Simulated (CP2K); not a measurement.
**C2H3ClSi (SMILES ClC1=C[SiH2]1) at AM1**

What is the energy change on altering one bond length of C2H3ClSi at AM1? 

The results are computed with CP2K 2026.2.

2 further runs of the same task are left out: 2 set aside as unsound or not needed.

### Step 1. The molecule

C2H3ClSi has 7 atoms, charge 0, and is taken as a singlet. As SMILES, `ClC1=C[SiH2]1`. The coordinates come from a PBE0-D4/def2-TZVP relaxation.

Bond lengths: Cl1–C2 1.700 Å, C2–C3 1.327 Å, C2–Si4 1.804 Å, C3–Si4 1.819 Å, C3–H5 1.082 Å, Si4–H6 1.482 Å, Si4–H7 1.482 Å. Some angles: Cl1–C2–C3 135.8°, Cl1–C2–Si4 155.1°, C3–C2–Si4 69.2°, C2–C3–Si4 67.9°, C2–Si4–C3 43.0°, C2–C3–H5 137.0°, Si4–C3–H5 155.1°, C2–Si4–H6 121.6°, C2–Si4–H7 121.6°, C3–Si4–H6 121.6°.

### Step 2. A single-point energy at AM1

File gas.inp:

```
&GLOBAL
  PROJECT_NAME gas
  RUN_TYPE ENERGY
  PRINT_LEVEL MEDIUM
&END GLOBAL

&FORCE_EVAL
  METHOD QUICKSTEP
  &DFT
    &QS
      METHOD AM1
      EPS_DEFAULT 1.0E-10
      &SE
        &COULOMB
          CUTOFF [angstrom] 50
          RC_RANGE [angstrom] 0
        &END COULOMB
        &EXCHANGE
          CUTOFF [angstrom] 50
          RC_RANGE [angstrom] 0
        &END EXCHANGE
      &END SE
    &END QS
    &POISSON
      PERIODIC NONE
      POISSON_SOLVER ANALYTIC
    &END POISSON
    &SCF
      SCF_GUESS ATOMIC
      EPS_SCF 1.0E-06
      MAX_SCF 100
      ADDED_MOS 4
      &DIAGONALIZATION
        ALGORITHM STANDARD
      &END DIAGONALIZATION
      &MIXING
        METHOD DIRECT_P_MIXING
        ALPHA 0.4
      &END MIXING
    &END SCF
    &PRINT
      &MOMENTS
        PERIODIC F
        REFERENCE COM
        MAX_MOMENT 1
      &END MOMENTS
      &MO ON
        ENERGIES T
        OCCUPATION_NUMBERS T
        NDIGITS 6
        &EACH
          QS_SCF 0
        &END EACH
        ADD_LAST NUMERIC
      &END MO
      &HIRSHFELD OFF
      &END HIRSHFELD
    &END PRINT
  &END DFT
  &SUBSYS
    &CELL
      ABC 18.9 20.3 18.8
      PERIODIC NONE
    &END CELL
    &COORD
      UNIT bohr
      Cl    -2.2094678    -4.3337089     0.7776223
      C     -0.6765220    -1.5493864     0.3084033
      C      1.5813228    -0.6236096     0.8819352
      Si    -0.3513001     1.6470853    -0.8294008
      H      3.2645019    -1.2732975     1.8436168
      H     -1.5832125     3.8008062     0.4701639
      H      0.0903289     2.2037986    -3.5387011
    &END COORD
    &TOPOLOGY
      &CENTER_COORDINATES
      &END CENTER_COORDINATES
    &END TOPOLOGY
  &END SUBSYS
&END FORCE_EVAL
```

Run with:

```bash
OMP_NUM_THREADS=1 cp2k.psmp -i gas.inp > gas.out 2>&1
```

Standard output:

```text
CP2K| version string:                                       CP2K version 2026.2
[...]
 GLOBAL| Method name                                                        CP2K
[...]
 GLOBAL| Run type                                                         ENERGY
[...]
                             - Atoms:                                          7
[...]
                             - Spherical basis functions:                     19
[...]
 Number of electrons:                                                         22
[...]
     1 P_Mix/Diag. 0.40E+00    0.0     0.78900515       -23.2152629575 -2.32E+01
[...]
    16 DIIS/Diag.  0.15E-06    0.0     0.00000051       -27.6549857417 -2.08E-11
  *** SCF run converged in    16 steps ***
  Core-core repulsion energy [eV]:                           1107.01546224982712
  Core Hamiltonian energy [eV]:                             -1183.12539970849866
  Two-electron integral energy [eV]:                        -1352.84099021509360
  Electronic energy [eV]:                                   -1859.54589481604535
  Total energy [eV]:                                         -752.53043256621834
  Atomic reference energy [eV]:                               754.57745368130134
  Heat of formation [kcal/mol]:                                47.20543207735655
[...]
 SE_DIPOLE| Moment [Debye]         -0.38405360      -1.38067275       0.38970130
 SE_DIPOLE| Derivative [a.u.]       0.00000000       0.00000000       0.00000000
 ENERGY| Total FORCE_EVAL ( QS ) energy [hartree]            -27.654985741745143
[...]
```

Run time: 0.22 s. Hardware: 1 thread of Arm Neoverse V2, shared host.

### Step 3. The distorted shape at the same level

File calc.inp:

```
&GLOBAL
  PROJECT calc
  RUN_TYPE ENERGY
  PRINT_LEVEL MEDIUM
&END GLOBAL

&FORCE_EVAL
  METHOD QS
  &DFT
    &QS
      METHOD AM1
      EPS_DEFAULT 1.0E-10
      &SE
        &COULOMB
          CUTOFF [angstrom] 50
          RC_RANGE [angstrom] 0
        &END COULOMB
        &EXCHANGE
          CUTOFF [angstrom] 50
          RC_RANGE [angstrom] 0
        &END EXCHANGE
      &END SE
    &END QS
    ! cluster boundary conditions
    &POISSON
      PERIODIC NONE
      POISSON_SOLVER ANALYTIC
    &END POISSON
    &SCF
      SCF_GUESS ATOMIC
      EPS_SCF 1.0E-06
      MAX_SCF 100
      ADDED_MOS 4
      &DIAGONALIZATION
        ALGORITHM STANDARD
      &END DIAGONALIZATION
      &MIXING
        METHOD DIRECT_P_MIXING
        ALPHA 0.4
      &END MIXING
    &END SCF
    ! extra output
    &PRINT
      &MOMENTS
        PERIODIC F
        REFERENCE COM
        MAX_MOMENT 1
      &END MOMENTS
      &MO ON
        ENERGIES T
        OCCUPATION_NUMBERS T
        NDIGITS 6
        &EACH
          QS_SCF 0
        &END EACH
        ADD_LAST NUMERIC
      &END MO
      &HIRSHFELD OFF
      &END HIRSHFELD
    &END PRINT
  &END DFT
  ! structure
  &SUBSYS
    &CELL
      ABC 19.6 20.3 19.3
      PERIODIC NONE
    &END CELL
    &COORD
      UNIT bohr
      Cl    -3.5559581    -3.8139794     0.0083072
      C     -2.0230123    -1.0296570    -0.4609118
      C      0.2348325    -0.1038801     0.1126201
      Si    -1.6977904     2.1668148    -1.5987159
      H      3.2645019    -1.2732975     1.8436168
      H     -2.9297029     4.3205356    -0.2991512
      H     -1.2561614     2.7235281    -4.3080162
    &END COORD
    &TOPOLOGY
      &CENTER_COORDINATES
      &END CENTER_COORDINATES
    &END TOPOLOGY
  &END SUBSYS
&END FORCE_EVAL
```

Run with:

```bash
OMP_NUM_THREADS=1 cp2k.psmp calc.inp > calc.out
```

Standard output:

```text
CP2K| version string:                                       CP2K version 2026.2
[...]
 GLOBAL| Method name                                                        CP2K
[...]
 GLOBAL| Run type                                                         ENERGY
[...]
                             - Atoms:                                          7
[...]
                             - Spherical basis functions:                     19
[...]
 Number of electrons:                                                         22
[...]
     1 P_Mix/Diag. 0.40E+00    0.0     0.78793402       -23.3601126654 -2.34E+01
[...]
    18 DIIS/Diag.  0.13E-06    0.0     0.00000032       -27.4854241735 -1.32E-11
  *** SCF run converged in    18 steps ***
  Core-core repulsion energy [eV]:                           1077.92098706125171
  Core Hamiltonian energy [eV]:                             -1177.74539365712189
  Two-electron integral energy [eV]:                        -1296.18404209838945
  Electronic energy [eV]:                                   -1825.83741470631685
  Total energy [eV]:                                         -747.91642764506503
  Atomic reference energy [eV]:                               754.57745368130134
  Heat of formation [kcal/mol]:                               153.60692168840026
[...]
 SE_DIPOLE| Moment [Debye]         -1.13351231      -1.23208995       0.01758337
 SE_DIPOLE| Derivative [a.u.]       0.00000000       0.00000000       0.00000000
 ENERGY| Total FORCE_EVAL ( QS ) energy [hartree]            -27.485424173488422
[...]
```

Run time: 0.22 s. Hardware: 1 thread of Arm Neoverse V2, shared host.

### Step 4. What came out

At AM1:

```
                                                         quantity           value
                                        first shape: total energy    -27.65499 Eh
                                       first shape: dipole moment          1.49 D
                                         first shape: HOMO energy        -9.97 eV
                                         first shape: LUMO energy        -0.05 eV
                                       first shape: HOMO–LUMO gap         9.93 eV
                                   first shape: heat of formation   47.2 kcal/mol
                                    distorted shape: total energy    -27.48542 Eh
                                   distorted shape: dipole moment          1.67 D
                                     distorted shape: HOMO energy        -9.36 eV
                                     distorted shape: LUMO energy        -0.73 eV
                                   distorted shape: HOMO–LUMO gap         8.63 eV
                               distorted shape: heat of formation  153.6 kcal/mol
energy change with the C3–H5 bond stretched from 1.082 to 1.947 Å        4.614 eV
```

What this shows: One bond (distorted shape) is far stretched, which a spin-restricted single reference describes badly. With the C3–H5 bond stretched from 1.082 to 1.947 Å the energy rises by 4.61 eV (445 kJ/mol). The first shape isn't relaxed at this level, so the change isn't measured from a minimum. A restricted reference can't describe the breaking bond well at this length.
